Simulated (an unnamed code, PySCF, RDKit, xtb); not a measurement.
# CH9GeN3O: which of the isomers drawn lies lowest?, part 2 of 3

Which of a sample of isomers of CH9GeN3O is the most stable in the gas at 298.15 K, and what are its properties? The sample is small against all isomers, and the most stable one of this formula need not be in it. One structure proposed beforehand is put among the starts (marked given), to see whether the search confirms or beats it.

xtb, the unnamed code and PySCF; isolated molecules.

## (6) Ranking at PBE0-D4/def2-SVP

```csv
label,spin,r2SCAN-D4/def2-SVP (kcal/mol),"PBE0-D4/def2-SVP, relaxed (kcal/mol)",time
c002a,singlet,0.0,0.0,47 s
c002b,singlet,0.4,0.3,43 s
c430a,singlet,3.3,3.8,60 s
c430b,singlet,4.8,4.6,57 s
```

c002a: Bond lengths: C1–N3 1.442 Å, Ge2–N3 1.808 Å, Ge2–N4 1.818 Å, Ge2–N5 1.828 Å, Ge2–O6 1.782 Å, C1–H7 1.108 Å, C1–H8 1.101 Å, C1–H9 1.105 Å, N3–H10 1.014 Å, N4–H11 1.016 Å, N4–H12 1.015 Å, N5–H13 1.016 Å, N5–H14 1.015 Å, O6–H15 0.962 Å. Some angles: C1–N3–Ge2 124.6°, N3–Ge2–N4 105.9°, N3–Ge2–N5 104.0°, N3–Ge2–O6 118.9°, N4–Ge2–N5 123.4°, N4–Ge2–O6 100.6°, N5–Ge2–O6 105.2°, C1–N3–H10 114.8°, Ge2–N3–H10 114.1°, N3–C1–H7 114.2°.

c002b: Bond lengths: C1–N3 1.444 Å, Ge2–N3 1.824 Å, Ge2–N4 1.819 Å, Ge2–N5 1.814 Å, Ge2–O6 1.780 Å, C1–H7 1.105 Å, C1–H8 1.109 Å, C1–H9 1.100 Å, N3–H10 1.015 Å, N4–H11 1.015 Å, N4–H12 1.015 Å, N5–H13 1.015 Å, N5–H14 1.015 Å, O6–H15 0.963 Å. Some angles: C1–N3–Ge2 123.3°, N3–Ge2–N4 123.2°, N3–Ge2–N5 104.1°, N3–Ge2–O6 104.8°, N4–Ge2–N5 105.5°, N4–Ge2–O6 101.0°, N5–Ge2–O6 119.5°, C1–N3–H10 113.6°, Ge2–N3–H10 114.7°, N3–C1–H7 111.5°.

c430a: Bond lengths: Ge2–N3 1.823 Å, Ge2–N4 1.815 Å, Ge2–N5 1.820 Å, C1–O6 1.398 Å, Ge2–O6 1.782 Å, C1–H7 1.102 Å, C1–H8 1.106 Å, C1–H9 1.108 Å, N3–H10 1.016 Å, N3–H11 1.016 Å, N4–H12 1.015 Å, N4–H13 1.016 Å, N5–H14 1.015 Å, N5–H15 1.016 Å. Some angles: N3–Ge2–N4 118.3°, N3–Ge2–N5 104.0°, N3–Ge2–O6 106.4°, N4–Ge2–N5 111.0°, N4–Ge2–O6 100.8°, N5–Ge2–O6 117.0°, C1–O6–Ge2 120.5°, Ge2–N3–H10 113.6°, Ge2–N3–H11 113.8°, Ge2–N4–H12 115.8°.

c430b: Bond lengths: Ge2–N3 1.822 Å, Ge2–N4 1.821 Å, Ge2–N5 1.816 Å, C1–O6 1.399 Å, Ge2–O6 1.779 Å, C1–H7 1.107 Å, C1–H8 1.103 Å, C1–H9 1.108 Å, N3–H10 1.017 Å, N3–H11 1.018 Å, N4–H12 1.015 Å, N4–H13 1.016 Å, N5–H14 1.015 Å, N5–H15 1.015 Å. Some angles: N3–Ge2–N4 114.7°, N3–Ge2–N5 107.1°, N3–Ge2–O6 108.9°, N4–Ge2–N5 111.8°, N4–Ge2–O6 104.6°, N5–Ge2–O6 109.6°, C1–O6–Ge2 120.2°, Ge2–N3–H10 113.0°, Ge2–N3–H11 113.4°, Ge2–N4–H12 116.6°.

## (7) Vibrations and thermal terms

The lowest few go on as finalists. In this search the thermal terms come from GFN2-xTB at its own nearest minimum. The first, c430a:

start.xyz

```xyz
15
c430a
C     -0.306083    -1.690337     1.374358
Ge     0.232959     0.443853    -0.301661
N      0.038725    -0.646321    -1.749335
N      1.683387     1.533078    -0.233845
N     -1.309986     1.408936    -0.268542
O      0.550041    -0.622293     1.090192
H      0.140273    -2.301072     2.176397
H     -0.474271    -2.343949     0.498133
H     -1.299556    -1.350299     1.728944
H      0.878559    -1.170462    -1.980029
H     -0.279987    -0.165338    -2.586159
H      1.513113     2.509058    -0.452878
H      2.209855     1.453312     0.631152
H     -1.437605     2.010080     0.539540
H     -2.161225     0.880951    -0.436867
```

Launch:

```
$ xtb start.xyz --gfn 2 --ohess tight
```

Output, shortened:

```text
[...]
         ::                     SUMMARY                     ::
         :::::::::::::::::::::::::::::::::::::::::::::::::::::
         :: total energy             -21.503459430266 Eh    ::
         :: gradient norm              0.000363051892 Eh/a0 ::
         :: HOMO-LUMO gap              6.657970915187 eV    ::
         ::.................................................::
         :: SCC energy               -21.696840358429 Eh    ::
         :: -> isotropic ES            0.052570577352 Eh    ::
         :: -> anisotropic ES         -0.001589296765 Eh    ::
         :: -> anisotropic XC          0.009903321195 Eh    ::
         :: -> dispersion             -0.009139661817 Eh    ::
         :: repulsion energy           0.193380928163 Eh    ::
         :: add. restraining           0.000000000000 Eh    ::
         :: total charge              -0.000000000000 e     ::
         :::::::::::::::::::::::::::::::::::::::::::::::::::::
[...]
          | TOTAL ENERGY              -21.503459430273 Eh   |
          | TOTAL ENTHALPY            -21.377349188899 Eh   |
          | TOTAL FREE ENERGY         -21.425727355130 Eh   |
          | GRADIENT NORM               0.000363085477 Eh/α |
[...]
```

## (8) Zero-point energy and free-energy terms

As xtb prints them, at 298.15 K, with its own treatment of low modes:

```csv
label,SMILES,spin,lowest mode (cm⁻¹),zero-point (kcal/mol),G − E (kcal/mol)
c002a,C[NH][Ge]([NH2])([NH2])[OH],singlet,67,71.7,49.4
c002b,C[NH][Ge]([NH2])([NH2])[OH],singlet,75,71.7,49.5
c430a,C[O][Ge]([NH2])([NH2])[NH2],singlet,67,71.5,48.8
c430b,C[O][Ge]([NH2])([NH2])[NH2],singlet,42,71.5,48.7
```

## (9) The final energy

Each finalist gets a single point at CCSD(T)/def2-SVP + MP2/def2-TZVPP - MP2/def2-SVP.

c002a, CCSD(T)/def2-SVP:

input.yaml

```yaml
crystal:
  periodic: [false, false, false]
  atoms:
    - {symbol: C, position_ang: [-2.499493, -0.230556, 1.075828]}
    - {symbol: Ge, position_ang: [-0.502677, 0.470326, -0.879675]}
    - {symbol: N, position_ang: [-1.815074, -0.539521, -0.154896]}
    - {symbol: "N", position_ang: [-0.083619, -0.319652, -2.462344]}
    - {symbol: "N", position_ang: [-1.134472, 2.180429, -0.744997]}
    - {symbol: O, position_ang: [1.095448, 0.498028, -0.092345]}
    - {symbol: H, position_ang: [-2.036610, -0.677380, 1.978174]}
    - {symbol: H, position_ang: [-2.510357, 0.860212, 1.223961]}
    - {symbol: H, position_ang: [-3.552921, -0.562382, 1.050597]}
    - {symbol: H, position_ang: [-1.738376, -1.529438, -0.361549]}
    - {symbol: H, position_ang: [0.874897, -0.158222, -2.757082]}
    - {symbol: H, position_ang: [-0.715709, -0.140382, -3.235574]}
    - {symbol: H, position_ang: [-2.067734, 2.332679, -1.115948]}
    - {symbol: H, position_ang: [-0.511047, 2.906903, -1.083440]}
    - {symbol: H, position_ang: [1.062146, 0.930987, 0.766586]}
basis:
  gaussian:
    orbitals: def2-SVP
correlation:
  method: ccsd_t
  frozen_orbitals: {"N": 1, C: 1, Ge: 9, O: 1, H: 0}
```

Launch:

```
$ dft run input.yaml --threads 2 --pin off --max-ram 6090MiB --events-out events.jsonl --progress --plain --runs-dir runs
```

Output, shortened:

```text
Warning: RAYON_NUM_THREADS=2 ignored (pool sized by the plan → 2); use --threads N
Functional definition: HF
  name "HF"
[...]
1489 factors; integrals over basis functions are off by at most 1.5e-3 eV
[...]
mean field -64117.54369698 eV, -2356.2762704319 hartree, gradient 6.3e-6 eV, S^2 0.000000; 0 other end points of the search recorded, 0 dependent functions left out
14 core orbitals not correlated: weight in the atoms' cores, before any rotation towards them, 1.000 or more for the frozen orbitals, at most 0.000 for the correlated occupied ones
reference -64117.54369698 eV, -2356.2762704319 hartree; 24, 24 occupied and 109, 109 virtual orbitals, 1489 factors
second order -29.25286360 eV of doubles, -0.00000000 eV of singles
cycle   1  -29.51615040 eV  change   -2.6e-1 eV  update   1.1e-1
[...]
cycle   8  -30.37644498 eV  change    3.9e-5 eV  update   4.7e-5
perturbative correction -0.81127558 eV, -0.0298138278 hartree
Total energy: -64148.73141754 eV, -2357.4223980229 hartree
```

Wall time 70 s (2 threads of Arm Neoverse V2, shared host); peak memory 1.3 GiB.

## (10) c002a at MP2/def2-TZVPP

input.yaml

```yaml
basis:
  gaussian: {orbitals: def2-TZVPP}
crystal:
  periodic: [false, false, false]
  atoms:
    - symbol: C
      position_ang: [-2.499493, -0.230556, 1.075828]
    - symbol: Ge
      position_ang: [-0.502677, 0.470326, -0.879675]
    - symbol: "N"
      position_ang: [-1.815074, -0.539521, -0.154896]
    - symbol: "N"
      position_ang: [-0.083619, -0.319652, -2.462344]
    - symbol: N
      position_ang: [-1.134472, 2.180429, -0.744997]
    - symbol: O
      position_ang: [1.095448, 0.498028, -0.092345]
    - symbol: H
      position_ang: [-2.036610, -0.677380, 1.978174]
    - symbol: H
      position_ang: [-2.510357, 0.860212, 1.223961]
    - symbol: H
      position_ang: [-3.552921, -0.562382, 1.050597]
    - symbol: H
      position_ang: [-1.738376, -1.529438, -0.361549]
    - symbol: H
      position_ang: [0.874897, -0.158222, -2.757082]
    - symbol: H
      position_ang: [-0.715709, -0.140382, -3.235574]
    - symbol: H
      position_ang: [-2.067734, 2.332679, -1.115948]
    - symbol: H
      position_ang: [-0.511047, 2.906903, -1.083440]
    - symbol: H
      position_ang: [1.062146, 0.930987, 0.766586]
correlation: {method: mp2, frozen_orbitals: {"N": 1, C: 1, Ge: 9, O: 1, H: 0}}
```

Launch:

```
$ dft run input.yaml --threads 2 --pin off --max-ram 6090MiB --events-out events.jsonl --progress --plain --runs-dir runs
```

Output, shortened:

```text
Warning: RAYON_NUM_THREADS=2 ignored (pool sized by the plan → 2); use --threads N
[... 2 set-up lines as earlier in the session ...]
[...]
1977 factors; integrals over basis functions are off by at most 1.2e-3 eV
[...]
mean field -64134.25224805 eV, -2356.8902983585 hartree, gradient 1.6e-6 eV, S^2 0.000000; 0 other end points of the search recorded, 0 dependent functions left out
14 core orbitals not correlated: weight in the atoms' cores, before any rotation towards them, 1.000 or more for the frozen orbitals, at most 0.000 for the correlated occupied ones
reference -64134.25224805 eV, -2356.8902983585 hartree; 24, 24 occupied and 291, 291 virtual orbitals, 1977 factors
second order -35.88469573 eV of doubles, -0.00000000 eV of singles
Total energy: -64170.13694378 eV, -2358.2090366029 hartree
```

Wall time 15 s (2 threads of Arm Neoverse V2, shared host); peak memory 1.1 GiB.

## (11) c430a at CCSD(T)/def2-SVP

input.yaml

```yaml
crystal:
  periodic: [false, false, false]
  atoms:
    - {symbol: C, position_ang: [-0.306083, -1.690337, 1.374358]}
    - {symbol: Ge, position_ang: [0.232959, 0.443853, -0.301661]}
    - {symbol: "N", position_ang: [0.038725, -0.646321, -1.749335]}
    - {symbol: "N", position_ang: [1.683387, 1.533078, -0.233845]}
    - {symbol: N, position_ang: [-1.309986, 1.408936, -0.268542]}
    - {symbol: O, position_ang: [0.550041, -0.622293, 1.090192]}
    - {symbol: H, position_ang: [0.140273, -2.301072, 2.176397]}
    - {symbol: H, position_ang: [-0.474271, -2.343949, 0.498133]}
    - {symbol: H, position_ang: [-1.299556, -1.350299, 1.728944]}
    - {symbol: H, position_ang: [0.878559, -1.170462, -1.980029]}
    - {symbol: H, position_ang: [-0.279987, -0.165338, -2.586159]}
    - {symbol: H, position_ang: [1.513113, 2.509058, -0.452878]}
    - {symbol: H, position_ang: [2.209855, 1.453312, 0.631152]}
    - {symbol: H, position_ang: [-1.437605, 2.010080, 0.539540]}
    - {symbol: H, position_ang: [-2.161225, 0.880951, -0.436867]}
basis:
  gaussian:
    orbitals: def2-SVP
correlation:
  method: ccsd_t
  frozen_orbitals: {"N": 1, C: 1, Ge: 9, O: 1, H: 0}
```

Launch:

```
$ dft run input.yaml --threads 2 --pin off --max-ram 6090MiB --events-out events.jsonl --progress --plain --runs-dir runs
```

Output, shortened:

```text
Warning: RAYON_NUM_THREADS=2 ignored (pool sized by the plan → 2); use --threads N
[... 2 set-up lines as earlier in the session ...]
[...]
1487 factors; integrals over basis functions are off by at most 1.3e-3 eV
[...]
mean field -64117.43937395 eV, -2356.2724366315 hartree, gradient 7.9e-6 eV, S^2 0.000000; 0 other end points of the search recorded, 0 dependent functions left out
14 core orbitals not correlated: weight in the atoms' cores, before any rotation towards them, 1.000 or more for the frozen orbitals, at most 0.000 for the correlated occupied ones
reference -64117.43937395 eV, -2356.2724366315 hartree; 24, 24 occupied and 109, 109 virtual orbitals, 1487 factors
second order -29.16032265 eV of doubles, -0.00000000 eV of singles
cycle   1  -29.44556529 eV  change   -2.9e-1 eV  update   1.1e-1
[...]
cycle   8  -30.31790672 eV  change    4.1e-5 eV  update   4.9e-5
perturbative correction -0.80964859 eV, -0.0297540369 hartree
Total energy: -64148.56692926 eV, -2357.4163531900 hartree
```

Wall time 69 s (2 threads of Arm Neoverse V2, shared host); peak memory 1.3 GiB.

## (12) Free energies and the winner

Energies in kcal/mol from c002a; G adds the thermal terms to the CCSD(T)/def2-SVP + MP2/def2-TZVPP - MP2/def2-SVP energy. The columns left of the relaxed level are at the tight-binding geometries.

```csv
label,SMILES,spin,GFN2-xTB,HF/STO-3G,r2SCAN-D4/def2-SVP,PBE0-D4/def2-SVP,HF/def2-SVP,MP2/def2-SVP,CCSD(T)/def2-SVP + MP2/def2-TZVPP - MP2/def2-SVP,G,share at equilibrium,T1
c002a,C[NH][Ge]([NH2])([NH2])[OH],singlet,0.0,0.0,0.0,0.0,0.0,0.0,0.0,0.0,60.8 %,0.010
c002b,C[NH][Ge]([NH2])([NH2])[OH],singlet,-0.4,0.4,0.4,0.3,0.3,0.3,0.1,0.3,38.9 %,0.010
c430a,C[O][Ge]([NH2])([NH2])[NH2],singlet,5.2,-2.5,3.3,3.8,2.4,4.5,3.9,3.2,0.3 %,0.010
c430b,C[O][Ge]([NH2])([NH2])[NH2],singlet,5.6,-2.0,4.8,4.6,3.2,5.4,4.9,4.2,0.1 %,0.010
```

Lowest found: c002a, `C[NH][Ge]([NH2])([NH2])[OH]`, a singlet. Bond lengths: C1–N3 1.442 Å, Ge2–N3 1.808 Å, Ge2–N4 1.818 Å, Ge2–N5 1.828 Å, Ge2–O6 1.782 Å, C1–H7 1.108 Å, C1–H8 1.101 Å, C1–H9 1.105 Å, N3–H10 1.014 Å, N4–H11 1.016 Å, N4–H12 1.015 Å, N5–H13 1.016 Å, N5–H14 1.015 Å, O6–H15 0.962 Å. Some angles: C1–N3–Ge2 124.6°, N3–Ge2–N4 105.9°, N3–Ge2–N5 104.0°, N3–Ge2–O6 118.9°, N4–Ge2–N5 123.4°, N4–Ge2–O6 100.6°, N5–Ge2–O6 105.2°, C1–N3–H10 114.8°, Ge2–N3–H10 114.1°, N3–C1–H7 114.2°.

```xyz
15

C    -2.4995   -0.2306    1.0758
Ge   -0.5027    0.4703   -0.8797
N    -1.8151   -0.5395   -0.1549
N    -0.0836   -0.3197   -2.4623
N    -1.1345    2.1804   -0.7450
O     1.0954    0.4980   -0.0923
H    -2.0366   -0.6774    1.9782
H    -2.5104    0.8602    1.2240
H    -3.5529   -0.5624    1.0506
H    -1.7384   -1.5294   -0.3615
H     0.8749   -0.1582   -2.7571
H    -0.7157   -0.1404   -3.2356
H    -2.0677    2.3327   -1.1159
H    -0.5110    2.9069   -1.0834
H     1.0621    0.9310    0.7666
```

## (13) Density, orbitals and dipole (PBE0/def2-SVPD)

input.yaml

```yaml
crystal:
  periodic: [false, false, false]
  atoms:
    - {symbol: C, position_ang: [-2.499493, -0.230556, 1.075828]}
    - {symbol: Ge, position_ang: [-0.502677, 0.470326, -0.879675]}
    - {symbol: "N", position_ang: [-1.815074, -0.539521, -0.154896]}
    - {symbol: "N", position_ang: [-0.083619, -0.319652, -2.462344]}
    - {symbol: "N", position_ang: [-1.134472, 2.180429, -0.744997]}
    - {symbol: O, position_ang: [1.095448, 0.498028, -0.092345]}
    - {symbol: H, position_ang: [-2.036610, -0.677380, 1.978174]}
    - {symbol: H, position_ang: [-2.510357, 0.860212, 1.223961]}
    - {symbol: H, position_ang: [-3.552921, -0.562382, 1.050597]}
    - {symbol: H, position_ang: [-1.738376, -1.529438, -0.361549]}
    - {symbol: H, position_ang: [0.874897, -0.158222, -2.757082]}
    - {symbol: H, position_ang: [-0.715709, -0.140382, -3.235574]}
    - {symbol: H, position_ang: [-2.067734, 2.332679, -1.115948]}
    - {symbol: H, position_ang: [-0.511047, 2.906903, -1.083440]}
    - {symbol: H, position_ang: [1.062146, 0.930987, 0.766586]}
basis:
  gaussian:
    orbitals: def2-SVPD
hamiltonian:
  xc: pbe0
output: {forces: true, orbitals: {seedname: orbitals}}
```

Launch:

```
$ dft run input.yaml --threads 2 --pin off --max-ram 6090MiB --events-out events.jsonl --progress --plain --runs-dir runs
```

Output, shortened:

```text
Warning: RAYON_NUM_THREADS=2 ignored (pool sized by the plan → 2); use --threads N
[... 2 set-up lines as earlier in the session ...]
[...]
1899 factors; their error is unknown
[...]
mean field -64193.20789921 eV, -2359.0568785769 hartree, gradient 5.0e-5 eV, S^2 0.000000; 0 other end points of the search recorded, 0 dependent functions left out
[...]
reference -64193.20793766 eV, -2359.0568799900 hartree; 38, 38 occupied and 175, 175 virtual orbitals, 1899 factors
[...]
Atom 10 at     0.874897    -0.158222    -2.757082 Å, force    -0.064142    -0.036069    -0.004521 eV/Å
Atom 11 at    -0.715709    -0.140382    -3.235574 Å, force     0.043131    -0.061025     0.049097 eV/Å
Atom 12 at    -2.067734     2.332679    -1.115948 Å, force     0.068685     0.011021     0.050301 eV/Å
Atom 13 at    -0.511047     2.906903    -1.083440 Å, force    -0.065745    -0.048685     0.050832 eV/Å
Atom 14 at     1.062146     0.930987     0.766586 Å, force     0.086637    -0.039469    -0.061346 eV/Å
Dipole moment:    -0.259136     0.250497    -0.124243 e Å
```

It took 11 s on 2 threads of Arm Neoverse V2, shared host; peak memory 0.78 GiB.

## (14) Electronic excitations (TD-CAM-B3LYP/def2-SVPD)

An in-house driver calls PySCF's response routines at TD-CAM-B3LYP/def2-SVPD; it has no typed input.

Output:

```text
coarse grid: 55384 points
cycle   1  E = -2359.4747077514  dE = -9.986e-02  |g| = 9.371e-01  |ddm| = 5.340e+00
cycle   2  E = -2359.3870683471  dE =  8.764e-02  |g| = 1.201e+00  |ddm| = 3.727e+00
cycle   3  E = -2359.6349362611  dE = -2.479e-01  |g| = 1.064e-01  |ddm| = 1.656e+00
cycle   4  E = -2359.6366911532  dE = -1.755e-03  |g| = 4.994e-02  |ddm| = 1.699e-01
cycle   5  E = -2359.6371728083  dE = -4.817e-04  |g| = 5.619e-03  |ddm| = 1.146e-01
cycle   6  E = -2359.6371808519  dE = -8.044e-06  |g| = 1.897e-03  |ddm| = 2.591e-02
final grid: 116784 points
cycle   7  E = -2359.6371315867  dE = -9.241e-09  |g| = 2.202e-03  |ddm| = 8.035e-03
cycle   8  E = -2359.6371310331  dE =  5.536e-07  |g| = 2.754e-03  |ddm| = 7.013e-03
cycle   9  E = -2359.6371325727  dE = -1.540e-06  |g| = 1.676e-04  |ddm| = 3.343e-03
cycle  10  E = -2359.6371325791  dE = -6.319e-09  |g| = 3.495e-05  |ddm| = 3.312e-04
cycle  11  E = -2359.6371325796  dE = -5.539e-10  |g| = 2.408e-05  |ddm| = 3.147e-04
converged SCF energy = -2359.6371325796

Static polarisability (au): isotropic 70.433, principal 64.748 69.093 77.456

Singlet excitations
state   eV       nm        f      main configurations
  1   5.8965    210.3   0.01507   H->L 0.84
  2   6.1786    200.7   0.06371   H-1->L 0.87
  3   6.9021    179.6   0.01950   H-2->L 0.43, H->L+1 0.17, H-1->L+3 0.12
  4   7.0077    176.9   0.02503   H->L+1 0.33, H->L+2 0.21, H-2->L 0.16
  5   7.2092    172.0   0.04457   H->L+1 0.38, H->L+3 0.19, H->L+2 0.18
  6   7.4446    166.5   0.04502   H->L+2 0.41, H->L+3 0.25, H->L+4 0.15
  7   7.6126    162.9   0.04972   H-3->L 0.50, H->L+2 0.09, H-3->L+2 0.09
  8   7.6904    161.2   0.01713   H-1->L+2 0.41, H-1->L+1 0.27

Triplet excitations (Tamm-Dancoff, eV): 5.6609 5.8003 6.5022
```

The roots found:

```csv
excited state,energy (eV),strength
1,5.896,0.0151
2,6.179,0.0637
3,6.902,0.0195
4,7.008,0.0250
5,7.209,0.0446
6,7.445,0.0450
7,7.613,0.0497
8,7.690,0.0171
```

[end of part 2 of 3]
